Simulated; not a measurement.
# Ca5Si2S2: from a guess to a relaxed structure, part 2 of 2

Where does this trial cell of Ca5Si2S2 go when cell and atoms are let free?

DFT PBE, scalar-relativistic, plane waves, PAW. Earlier steps stand in the parts before.

## (5) Summary of results

This closing draws on all 2 parts. Changes of volume or cell count from the first structure of part 1.

```
                              quantity                                                                       value
symmetry at the end (tolerance 0.05 Å)                                                 space group P-6m2 (No. 187)
                     conventional cell  a = 8.247 Å, b = 8.247 Å, c = 8.449 Å, α = 90.00°, β = 90.00°, γ = 120.00°
                                volume                                                               55.30 Å³/atom
              energy over the elements                                                               -0.01 eV/atom
                       gap on the mesh                                                                none (metal)
```

In words: The space group P-6m2 (No. 187) is kept, and the volume per atom grows by 107.1 % from the first guess. The formation energy of this structure is too near zero to say whether it is bound against the elements. No finished test with a distortion of lower symmetry is shown, so the end may be a saddle point. Spin polarisation is off in the runs that give these values; a magnetic solution could lie lower. Where forces pass 15 eV/Å atoms stand far too close, the PAW spheres overlap strongly and those numbers are rough.

Wall-clock times with 9 atoms in the input, where recorded: PBE single point, 13 s; PBE cell relaxation (2 runs), 4.6 to 7.9 min each. They ran on one thread of Intel Xeon at 2.5 GHz (Skylake/Cascade Lake). Launch command: `dft run input.yaml --threads 1 --pin off --max-ram 2560MiB --backend cpu --events-out ev --progress --plain --runs-dir out`. Each time covers all that its run computed. The hosts were shared with other jobs. The program was a development build.
